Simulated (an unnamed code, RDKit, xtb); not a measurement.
**SiSbNH2ClF+: a search for the lowest isomer**

Task: start from the formula SiSbNH2ClF+ (charge +1, odd number of electrons), draw up candidate structures, narrow them down in stages, and characterise the one that lies lowest at 298.15 K.

Plan: many cheap relaxations first (GFN2-xTB), then density-functional screening, relaxation at PBE0-D3(BJ)/def2-SVP, vibrations and a final energy. The numbers are computed, not measured.

8 further runs of the same task are left out: 3 that didn't finish, 5 set aside as unsound or not needed.

### Step 1. Possible bonding patterns

All bonding patterns within simple valence rules are listed by program: one Lewis structure each, at most two rings and one unusual centre or charged pair. O–O, O–halogen and N–halogen bonds and N–N–N chains are not drawn. That gives 77 candidates.

c019 [NH2]/[Sb+]([Cl])=[Si]\F; c025 [NH]/[SiH]=[Sb+](/[F])[Cl]; c035 [NH]=[Sb+]([Cl])[SiH]F; c055 F[SiH]/[NH+]=[Sb]/[Cl]; c075 [F][SbH2+]/[N]=[Si]/Cl; c077 [NH]=[Sb+]([F])[SiH]Cl; c080 [NH][Sb@H]([Cl])=[Si+]F; c091 [F][Sb]#[N+][SiH2]Cl; c097 [N]=[SiH][Sb@H+]([F])[Cl]; c106 [F][Sb@]1([Cl])=[Si][NH2+]1; c114 [F][Sb][NH2+][Si]Cl; c134 [NH2+]=[Si](F)[Sb][Cl]; c135 [NH2]/[Sb+]([F])=[Si]/Cl; c137 [N]=[SbH+][Si@H](F)Cl; c139 [F]/[SbH+]=[N]\[SiH]Cl; c147 N/[Si]=[Sb+](\[F])[Cl]; c165 [NH]/[Si](F)=[SbH+]\[Cl]; c183 F[SiH2][N+]#[Sb][Cl]; c282 [NH]/[SiH]=[Sb+](\[F])[Cl]; c295 [F][Sb@H+]1[N][Si@@H]1Cl; c296 [N]=[Si](Cl)[SbH2+][F]; c313 [N]=[Sb+]([F])[SiH2]Cl; c314 F[Si][NH2+][Sb][Cl]; c317 F/[Si]=[NH+]\[SbH][Cl]; c342 [F][Sb@+]1([Cl])[N][SiH2]1; c381 [NH][Sb@]([F])(=[SiH+])[Cl]; c386 [NH]/[Si](F)=[SbH+]/[Cl]; c402 [NH][Sb@H]([F])=[Si+]Cl; c412 [F][Sb@@H+]1[N][Si@@H]1Cl; c413 [NH2+]=[Si](Cl)[Sb][F]; c434 [NH2+]=[Sb][Si](F)Cl; c436 [N]=[Sb@H]([Cl])[SiH+]F; c442 F[Si@H](Cl)[NH+]=[Sb]; c472 F[SiH]/[N]=[SbH+]\[Cl]; c477 [N]=[Sb+]([Cl])[SiH2]F; c484 [F][Sb@H]([Cl])[NH+]=[Si]; c500 F[SiH]/[NH+]=[Sb]\[Cl]; c509 [NH]=[SbH+][Si](F)Cl; c527 F[SiH]/[N]=[SbH+]/[Cl]; c532 F/[Si]=[N]\[SbH2+][Cl]; and 37 more.

Candidates are built by distance geometry, with a force field where one applies, in up to four conformers (letters a to d). 9 starts with atoms placed at random are added, to find patterns that the rules miss.

### Step 2. First filter: tight binding

All 197 starts are relaxed the same way. One of them, c434b (enumerated, embedded by distance geometry and UFF), in full:

start.xyz reads:

```xyz
7
c434b
Cl     0.000517     1.204444    -0.781591
F     -1.867458     1.315192     1.683469
N     -0.939832    -2.708156     2.940869
Sb    -0.050422    -1.591638     1.694427
Si    -1.294652     0.219934     0.533091
H     -0.431684    -3.474070     3.399998
H     -1.935988    -2.537050     3.169428
```

The run is started by

```console
xtb start.xyz --gfn 2 --opt --chrg 1 --uhf 1
```

What it wrote, cut to the lines that bear on the results:

```text
* xtb version 6.7.1
[...]
          :  # basis functions                  40          :
[...]
          :  # electrons                        29          :
[...]
          :  Hamiltonian                  GFN2-xTB          :
[...]
          :  net charge                          1          :
          :  unpaired electrons                  1          :
[...]
   *** convergence criteria satisfied after 20 iterations ***
[...]
   *** GEOMETRY OPTIMIZATION CONVERGED AFTER 37 ITERATIONS ***
[...]
   *** convergence criteria satisfied after 3 iterations ***
[...]
         ::                     SUMMARY                     ::
         :::::::::::::::::::::::::::::::::::::::::::::::::::::
         :: total energy             -16.827750196640 Eh    ::
         :: gradient norm              0.000528226777 Eh/a0 ::
         :: HOMO-LUMO gap              1.059311233113 eV    ::
         ::.................................................::
         :: SCC energy               -16.895816079333 Eh    ::
         :: -> isotropic ES            0.130212799849 Eh    ::
         :: -> anisotropic ES         -0.004281490410 Eh    ::
         :: -> anisotropic XC         -0.004060556195 Eh    ::
         :: -> dispersion             -0.005560965654 Eh    ::
         :: repulsion energy           0.068065882692 Eh    ::
         :: add. restraining           0.000000000000 Eh    ::
         :: total charge               1.000000000000 e     ::
         :::::::::::::::::::::::::::::::::::::::::::::::::::::
[...]
        15        1.0000           -0.5078724             -13.8199 (HOMO)
        16                         -0.4689434             -12.7606 (LUMO)
[...]
     #   Z          covCN         q      C6AA      α(0)
     1  17 Cl       0.806     0.066    97.141    15.077
     2   9 F        0.705    -0.177    11.011     3.918
     3   7 N        2.559    -0.355    29.176     8.022
     4  51 Sb       1.749     0.457   387.821    38.577
     5  14 Si       2.412     0.559   173.626    28.730
     6   1 H        0.866     0.222     1.001     1.567
     7   1 H        0.863     0.229     0.968     1.541
[...]
     #   Z sym  total        # sym  WBO       # sym  WBO       # sym  WBO
 ---------------------------------------------------------------------------
     1  17 Cl   1.646 --     5 Si   1.456     4 Sb   0.130
     2   9 F    1.343 --     5 Si   1.227
     3   7 N    3.328 --     4 Sb   1.421     6 H    0.929     7 H    0.916
     4  51 Sb   2.634 --     3 N    1.421     5 Si   0.980     1 Cl   0.130
     5  14 Si   3.723 --     1 Cl   1.456     2 F    1.227     4 Sb   0.980
     6   1 H    0.950 --     3 N    0.929
     7   1 H    0.947 --     3 N    0.916
 ---------------------------------------------------------------------------
[...]
molecular dipole:
                 x           y           z       tot (Debye)
 q only:       -0.094      -2.244       2.630
   full:        0.142      -2.113       2.730       8.783
molecular quadrupole (traceless):
[...]
          | TOTAL ENERGY              -16.827750196640 Eh   |
          | GRADIENT NORM               0.000528226777 Eh/α |
          | HOMO-LUMO GAP               1.059311233113 eV   |
           -------------------------------------------------
[...]
```

### Step 3. What the search left

197 of the 197 relaxations converged; 66 ended on a minimum already found. 131 distinct structures remain, the lowest 22 here:

| label | start | SMILES after | spin | energy (kcal/mol) | note |
| --- | --- | --- | --- | --- | --- |
| c500b | drawn | [F][SiH]1[NH][Sb][Cl]1 ‡ | doublet | 0.0 | bonds changed |
| c716a | drawn | [F][SiH][NH][Sb][Cl] ‡ | doublet | 3.5 | bonds changed |
| c500c | drawn | [F][SiH][NH][Sb][Cl] ‡ | doublet | 4.0 |  |
| c651b | drawn | [F][SiH][NH][Sb][Cl] ‡ | doublet | 4.0 | bonds changed |
| c716b | drawn | [F][SiH][NH][Sb][Cl] ‡ | doublet | 4.0 | bonds changed |
| c963a | drawn | [F][SiH][NH][Sb][Cl] ‡ | doublet | 4.0 | bonds changed |
| c500a | drawn | [F][SiH][NH][Sb][Cl] ‡ | doublet | 4.1 |  |
| c963b | drawn | [F][SiH][NH][Sb][Cl] ‡ | doublet | 4.1 | bonds changed |
| c134a | drawn | [NH2+]=[Si](F)[Sb][Cl] | doublet | 4.6 |  |
| c442a | drawn | F[Si@H](Cl)[NH+]=[Sb] | doublet | 5.7 |  |
| c134b | drawn | [NH2+]=[Si](F)[Sb][Cl] | doublet | 7.5 |  |
| c660b | drawn | [F][Sb][NH][SiH][Cl] ‡ | doublet | 11.3 |  |
| c077a | drawn | [F][Sb][NH][SiH][Cl] ‡ | doublet | 12.1 | bonds changed |
| c947b | drawn | [F][Sb][NH][SiH][Cl] ‡ | doublet | 12.1 | bonds changed |
| c077c | drawn | [F][Sb][NH][SiH][Cl] ‡ | doublet | 12.1 | bonds changed |
| c660a | drawn | [F][Sb][NH][SiH][Cl] ‡ | doublet | 12.2 |  |
| c660c | drawn | [F][Sb][NH][SiH][Cl] ‡ | doublet | 12.2 |  |
| c610b | drawn | [F][Sb][NH][SiH][Cl] ‡ | doublet | 13.9 |  |
| c314b | drawn | F[Si]1[NH2+][Sb]1[Cl] | doublet | 14.0 | bonds changed |
| c610a | drawn | [F][Sb][NH][SiH][Cl] ‡ | doublet | 14.1 |  |
| c666a | drawn | F[Si]1[NH2+][Sb]1[Cl] | doublet | 14.2 |  |
| c413a | drawn | [NH2+]=[Si](Cl)[Sb][F] | doublet | 15.4 |  |

‡ marks the bonded skeleton alone, with all bonds drawn single: no Lewis structure was assigned that passes a check against the bond lengths.

GFN2-xTB has no spin polarisation, so it can't rank spin states and is rough for open shells.

### Step 4. Second filter: single points

A choice of the minima (the low ones first, few conformers of a pattern, up to a cap) and the lowest that fell apart get a single point at r2SCAN-D4/def2-SVP on the tight-binding geometry, and one at HF/STO-3G for comparison. Within 30 kcal/mol but not screened, among others: c716b, c963a, c963b, c077c, c660c, c413a, c413c, c413b, c652a, c314a and 15 more. The first, c500b:

input.yaml reads:

```yaml
crystal:
  periodic: [false, false, false]
  atoms:
    - symbol: Cl
      position_ang: [-0.203998, 0.224514, -0.367278]
    - symbol: F
      position_ang: [-1.896889, -0.787872, 1.842010]
    - symbol: "N"
      position_ang: [-1.694198, -2.089535, -0.571012]
    - symbol: Sb
      position_ang: [-1.329862, -0.937105, -2.243577]
    - symbol: Si
      position_ang: [-0.919750, -1.484520, 0.815151]
    - symbol: H
      position_ang: [0.230154, -2.083467, 1.436496]
    - symbol: H
      position_ang: [-2.228136, -2.944043, -0.599625]
basis:
  gaussian:
    orbitals: def2-SVP
magnetization:
  spin_polarized: true
  initial_magnetization: 1
scf:
  lower_state_search: "off"
output: {orbitals: {seedname: orbitals}}
hamiltonian:
  xc: r2scan
  dispersion: d4
total_charge: 1
```

The run is started by

```console
dft run input.yaml --threads 2 --pin off --max-ram 4350MiB --events-out events.jsonl --progress --plain --runs-dir runs
```

What it wrote, cut to the lines that bear on the results:

```text
Warning: RAYON_NUM_THREADS=2 ignored (pool sized by the plan → 2); use --threads N
Functional definition: r2SCAN
  name "r2SCAN"
[...]
1143 factors; their error is unknown
[...]
mean field -31162.14416306 eV, -1145.1876755325 hartree, gradient 5.8e-6 eV, S^2 0.754146; 0 other end points of the search recorded, 0 dependent functions left out
reference -31162.14417411 eV, -1145.1876759387 hartree; 36, 35 occupied and 64, 65 virtual orbitals, 1143 factors
Total energy: -31162.19543257 eV, -1145.1895596522 hartree
Checks for a lower state left out: stability, starts, cluster_reference, orbital_swaps, neighbouring_geometries, increment
```

It took 3.9 s on 2 threads of Intel Xeon Platinum 8259CL at 2.50GHz (Skylake/Cascade Lake), shared host; peak memory 0.16 GiB.

Relative energies in kcal/mol, each column from its lowest structure that stays in one piece:

| label | SMILES | spin | GFN2-xTB | HF/STO-3G | r2SCAN-D4/def2-SVP |
| --- | --- | --- | --- | --- | --- |
| c500b | [F][SiH]1[NH][Sb][Cl]1 ‡ | doublet | 0.0 | 0.0 | 0.0 |
| c442a | F[Si@H](Cl)[NH+]=[Sb] | doublet | 5.7 | 2.5 | 2.1 |
| c134a | [NH2+]=[Si](F)[Sb][Cl] | doublet | 4.6 | 10.1 | 2.7 |
| c134b | [NH2+]=[Si](F)[Sb][Cl] | doublet | 7.5 | 11.6 | 5.8 |
| c314b | F[Si]1[NH2+][Sb]1[Cl] | doublet | 14.0 | 9.0 | 14.7 |
| c716a | [F][SiH][NH][Sb][Cl] ‡ | doublet | 3.5 | 22.1 | 15.9 |
| c500a | [F][SiH][NH][Sb][Cl] ‡ | doublet | 4.1 | 23.1 | 16.0 |
| c500c | [F][SiH][NH][Sb][Cl] ‡ | doublet | 4.0 | 22.9 | 16.0 |
| c651b | [F][SiH][NH][Sb][Cl] ‡ | doublet | 4.0 | 23.1 | 16.2 |
| c666a | F[Si]1[NH2+][Sb]1[Cl] | doublet | 14.2 | 9.8 | 17.9 |
| c947b | [F][Sb][NH][SiH][Cl] ‡ | doublet | 12.1 | 52.1 | 29.5 |
| c077a | [F][Sb][NH][SiH][Cl] ‡ | doublet | 12.1 | 52.9 | 29.7 |
| c660b | [F][Sb][NH][SiH][Cl] ‡ | doublet | 11.3 | 51.0 | 30.8 |
| c610b | [F][Sb][NH][SiH][Cl] ‡ | doublet | 13.9 | 46.9 | 30.8 |
| c660a | [F][Sb][NH][SiH][Cl] ‡ | doublet | 12.2 | 58.6 | 30.9 |
| c610a | [F][Sb][NH][SiH][Cl] ‡ | doublet | 14.1 | 47.2 | 31.1 |
| c821 | [Cl][SiH][N][Sb].[FH] ‡ | doublet | 38.8 | 72.5 | 59.4 |

‡ marks the bonded skeleton alone, with all bonds drawn single: no Lewis structure was assigned that passes a check against the bond lengths.

Measured from c500b, GFN2-xTB misplaces c660b by 19 kcal/mol against r2SCAN-D4/def2-SVP, so minima dropped on its energies alone could hide the lowest isomer.

### Step 5. Refinement at PBE0-D3(BJ)/def2-SVP

6 candidates are relaxed at PBE0-D3(BJ)/def2-SVP (chosen among the lowest in one piece). The first, c500b:

input.yaml reads:

```yaml
crystal:
  periodic: [false, false, false]
  atoms:
    - {symbol: Cl, position_ang: [-0.203998, 0.224514, -0.367278]}
    - {symbol: F, position_ang: [-1.896889, -0.787872, 1.842010]}
    - {symbol: N, position_ang: [-1.694198, -2.089535, -0.571012]}
    - {symbol: Sb, position_ang: [-1.329862, -0.937105, -2.243577]}
    - {symbol: Si, position_ang: [-0.919750, -1.484520, 0.815151]}
    - {symbol: H, position_ang: [0.230154, -2.083467, 1.436496]}
    - {symbol: H, position_ang: [-2.228136, -2.944043, -0.599625]}
basis:
  gaussian:
    orbitals: def2-SVP
total_charge: 1
magnetization:
  spin_polarized: true
  initial_magnetization: 1
hamiltonian:
  xc: pbe0
  dispersion: d3bj
relax:
  f_tol: 0.003
```

The run is started by

```console
dft run input.yaml --threads 2 --pin off --max-ram 4350MiB --events-out events.jsonl --progress --plain --runs-dir runs
```

What it wrote, cut to the lines that bear on the results:

```text
Warning: RAYON_NUM_THREADS=2 ignored (pool sized by the plan → 2); use --threads N
[...]
Functional definition: PBE0
  name "PBE0"
[...]
1119 factors; integrals over basis functions are off by at most 3.5e-4 eV
[...]
mean field -31151.46180207 eV, -1144.7951060068 hartree, gradient 4.5e-5 eV, S^2 0.753251; 2 other end points of the search recorded, 0 dependent functions left out
[...]
reference -31151.46182663 eV, -1144.7951069094 hartree; 36, 35 occupied and 64, 65 virtual orbitals, 1119 factors
relax step   1: F+E_penalty+E_count = -31151.67868592 eV  Δ(F+E_penalty+E_count) = +0.000e0 eV  max|allowed force component| = 8.209e-1 eV/Å  Δτ_max = 0.0000 Å  (45 SCF iters, accepted)
[...]
relax step   3: F+E_penalty+E_count = -31151.76612016 eV  Δ(F+E_penalty+E_count) = -1.997e-2 eV  max|allowed force component| = 1.823e-1 eV/Å  Δτ_max = 0.0369 Å  (41 SCF iters, accepted)
[...]
mean field -31151.55457074 eV, -1144.7985151925 hartree, gradient 1.6e-5 eV, S^2 0.753318; 3 other end points of the search recorded, 0 dependent functions left out
[...]
reference -31151.55459514 eV, -1144.7985160892 hartree; 36, 35 occupied and 64, 65 virtual orbitals, 1119 factors
Total energy: -31151.77026936 eV, -1144.8064419708 hartree
Atom 0 at    -0.127970     0.259411    -0.352543 Å, force    -0.000041    -0.000119     0.000131 eV/Å
Atom 1 at    -1.908380    -0.783911     1.856862 Å, force    -0.000645     0.000352     0.001093 eV/Å
Atom 2 at    -1.664740    -2.111083    -0.588058 Å, force     0.000414     0.000515     0.000621 eV/Å
Atom 3 at    -1.408867    -0.939127    -2.254850 Å, force    -0.000227    -0.000308    -0.000062 eV/Å
Atom 4 at    -0.925173    -1.442077     0.792091 Å, force     0.000611    -0.000094    -0.001843 eV/Å
Atom 5 at     0.196862    -2.108488     1.461911 Å, force     0.000073    -0.000175     0.000526 eV/Å
Atom 6 at    -2.204411    -2.976753    -0.603249 Å, force    -0.000185    -0.000171    -0.000466 eV/Å
Dipole moment:     0.020114    -0.500549    -0.328737 e Å
```

It took 79 s on 2 threads of Intel Xeon Platinum 8259CL at 2.50GHz (Skylake/Cascade Lake), shared host; peak memory 0.38 GiB.

Energy change by step (eV): 0.0000, -0.0675, -0.0874, -0.0889, -0.0910, -0.0913, -0.0915, -0.0915, -0.0916, -0.0916, -0.0916.

After the run. Bond lengths: Cl1–Sb4 2.588 Å, N3–Sb4 2.054 Å, Cl1–Si5 2.200 Å, F2–Si5 1.592 Å, N3–Si5 1.703 Å, Si5–H6 1.467 Å, N3–H7 1.020 Å. Some angles: Cl1–Sb4–N3 74.3°, Sb4–Cl1–Si5 81.1°, Sb4–N3–Si5 112.3°, Cl1–Si5–F2 104.6°, Cl1–Si5–N3 92.3°, F2–Si5–N3 115.9°, Sb4–N3–H7 122.6°, Si5–N3–H7 125.1°, Cl1–Si5–H6 108.2°, F2–Si5–H6 110.8°.

### Step 6. The relaxed candidates

| label | spin | r2SCAN-D4/def2-SVP (kcal/mol) | PBE0-D3(BJ)/def2-SVP, relaxed (kcal/mol) | time | note |
| --- | --- | --- | --- | --- | --- |
| c134b | doublet | 5.8 | 0.0 | 2.6 min | rearranged to [NH2][Si]1([F])[Cl][Sb]1 ‡ |
| c134a | doublet | 2.7 | 1.7 | 93 s |  |
| c500b | doublet | 0.0 | 3.8 | 79 s |  |
| c442a | doublet | 2.1 | 4.8 | 65 s |  |
| c314b | doublet | 14.7 | 17.1 | 2.6 min | rearranged to F[Si][NH2+][Sb][Cl] |
| c716a | doublet | 15.9 | 21.4 | 88 s |  |

‡ marks the bonded skeleton alone, with all bonds drawn single: no Lewis structure was assigned that passes a check against the bond lengths.

c134b: Bond lengths: Cl1–Si5 2.260 Å, F2–Si5 1.594 Å, N3–Si5 1.661 Å, Sb4–Si5 2.524 Å, N3–H6 1.015 Å, N3–H7 1.019 Å. Angles: Cl1–Si5–F2 102.5°, Cl1–Si5–N3 116.6°, Cl1–Si5–Sb4 65.1°, F2–Si5–N3 111.6°, F2–Si5–Sb4 118.1°, N3–Si5–Sb4 128.6°, Si5–N3–H6 124.8°, Si5–N3–H7 121.7°, H6–N3–H7 113.4°.

c134a: Bond lengths: Cl1–Sb4 2.362 Å, F2–Si5 1.592 Å, N3–Si5 1.655 Å, Sb4–Si5 2.576 Å, N3–H6 1.019 Å, N3–H7 1.020 Å. Angles: Cl1–Sb4–Si5 84.4°, F2–Si5–N3 112.6°, F2–Si5–Sb4 122.4°, N3–Si5–Sb4 125.1°, Si5–N3–H6 121.9°, Si5–N3–H7 124.1°, H6–N3–H7 113.9°.

c500b: Bond lengths: Cl1–Sb4 2.588 Å, N3–Sb4 2.054 Å, Cl1–Si5 2.200 Å, F2–Si5 1.592 Å, N3–Si5 1.703 Å, Si5–H6 1.467 Å, N3–H7 1.020 Å. Some angles: Cl1–Sb4–N3 74.3°, Sb4–Cl1–Si5 81.1°, Sb4–N3–Si5 112.3°, Cl1–Si5–F2 104.6°, Cl1–Si5–N3 92.3°, F2–Si5–N3 115.9°, Sb4–N3–H7 122.6°, Si5–N3–H7 125.1°, Cl1–Si5–H6 108.2°, F2–Si5–H6 110.8°.

c442a: Bond lengths: N3–Sb4 1.965 Å, Cl1–Si5 2.012 Å, F2–Si5 1.613 Å, N3–Si5 1.794 Å, Si5–H6 1.469 Å, N3–H7 1.026 Å. Angles: Sb4–N3–Si5 124.5°, Cl1–Si5–F2 111.7°, Cl1–Si5–N3 108.3°, F2–Si5–N3 98.9°, Sb4–N3–H7 117.5°, Si5–N3–H7 117.9°, Cl1–Si5–H6 114.1°, F2–Si5–H6 111.9°, N3–Si5–H6 111.0°.

### Step 7. Harmonic analysis of the finalists

The lowest few in one piece go on as finalists (c314b, c716a drop out). Harmonic vibrations at PBE0-D3(BJ)/def2-SVP test each finalist and give the zero-point energy and the thermal terms. The first, c134b:

input.yaml reads:

```yaml
crystal:
  periodic: [false, false, false]
  atoms:
    - {symbol: Cl, position_ang: [-1.925704, 0.597877, -0.437471]}
    - {symbol: F, position_ang: [-2.927518, -2.020558, 0.721401]}
    - {symbol: "N", position_ang: [-0.235486, -2.055339, 0.713902]}
    - {symbol: Sb, position_ang: [-1.883540, -0.939689, -2.510852]}
    - {symbol: Si, position_ang: [-1.618673, -1.614076, -0.093256]}
    - {symbol: H, position_ang: [0.698572, -2.033161, 0.316828]}
    - {symbol: H, position_ang: [-0.249988, -2.308414, 1.700469]}
basis:
  gaussian: {orbitals: def2-SVP}
total_charge: 1
magnetization: {spin_polarized: true, initial_magnetization: 1}
hamiltonian: {xc: pbe0, dispersion: d3bj}
scf: {lower_state_search: "off"}
phonons: {}
```

The run is started by

```console
dft run input.yaml --threads 2 --pin off --max-ram 4350MiB --events-out events.jsonl --progress --plain --runs-dir runs
```

What it wrote, cut to the lines that bear on the results:

```text
Warning: RAYON_NUM_THREADS=2 ignored (pool sized by the plan → 2); use --threads N
[... 2 set-up lines as earlier in the session ...]
[...]
1117 factors; integrals over basis functions are off by at most 4.8e-4 eV
[...]
mean field -31151.73270388 eV, -1144.8050614647 hartree, gradient 8.4e-6 eV, S^2 0.754713; 0 other end points of the search recorded, 0 dependent functions left out
[...]
reference -31151.73272826 eV, -1144.8050623608 hartree; 36, 35 occupied and 64, 65 virtual orbitals, 1117 factors
[...]
1117 factors; integrals over basis functions are off by at most 4.8e-4 eV
mean field -31151.73268910 eV, -1144.8050609218 hartree, gradient 1.2e-6 eV, S^2 0.754714; 0 other end points of the search recorded, 0 dependent functions left out
[...]
reference -31151.73271349 eV, -1144.8050618181 hartree; 36, 35 occupied and 64, 65 virtual orbitals, 1117 factors
[...]
Total energy: -31151.93630184 eV, -1144.8125435518 hartree
Atom 0 at    -1.925704     0.597877    -0.437471 Å, force     0.000279     0.001915     0.001422 eV/Å
Atom 1 at    -2.927518    -2.020558     0.721401 Å, force    -0.000331    -0.000116    -0.000077 eV/Å
Atom 2 at    -0.235486    -2.055339     0.713902 Å, force    -0.001486    -0.000153     0.001773 eV/Å
Atom 3 at    -1.883540    -0.939689    -2.510852 Å, force    -0.000010    -0.001294    -0.001559 eV/Å
Atom 4 at    -1.618673    -1.614076    -0.093256 Å, force     0.001900    -0.001412     0.001600 eV/Å
Atom 5 at     0.698572    -2.033161     0.316828 Å, force     0.000080     0.000548    -0.000515 eV/Å
Atom 6 at    -0.249988    -2.308414     1.700469 Å, force    -0.000431     0.000512    -0.002645 eV/Å
Dipole moment:     0.630220    -0.337720    -0.068381 e Å
Vibrations: 104.52 174.60 178.40 195.22 224.86 337.92 372.02 393.17 464.63 776.91 936.01 1036.92 1515.52 3581.98 3693.67 cm⁻¹, zero-point energy 0.867044 eV
Checks for a lower state left out: stability, starts, cluster_reference, orbital_swaps, neighbouring_geometries, increment
```

Wall time 3.1 min (2 threads of Intel Xeon Platinum 8259CL at 2.50GHz (Skylake/Cascade Lake), shared host); peak memory 0.3 GiB.

### Step 8. Zero-point energy and free-energy terms

At 298.15 K and 1 atm, ideal gas, rigid rotor and harmonic oscillator:

| label | SMILES | spin | point group | lowest mode (cm⁻¹) | zero-point (kcal/mol) | G − E (kcal/mol) |
| --- | --- | --- | --- | --- | --- | --- |
| c134b | [NH2][Si]1([F])[Cl][Sb]1 ‡ | doublet | C1 | 105 | 20.0 | -1.9 |
| c134a | [NH2+]=[Si](F)[Sb][Cl] | doublet | Cs | 49 | 19.9 | -2.3 |
| c500b | [F][SiH]1[NH][Sb][Cl]1 ‡ | doublet | C1 | 66 | 18.5 | -3.1 |
| c442a | F[Si@H](Cl)[NH+]=[Sb] | doublet | C1 | 51 | 18.6 | -3.4 |

Chiral structures get −RT ln 2 for their mirror image.

‡ marks the bonded skeleton alone, with all bonds drawn single: no Lewis structure was assigned that passes a check against the bond lengths.

(Part 1 of 2 ends here.)
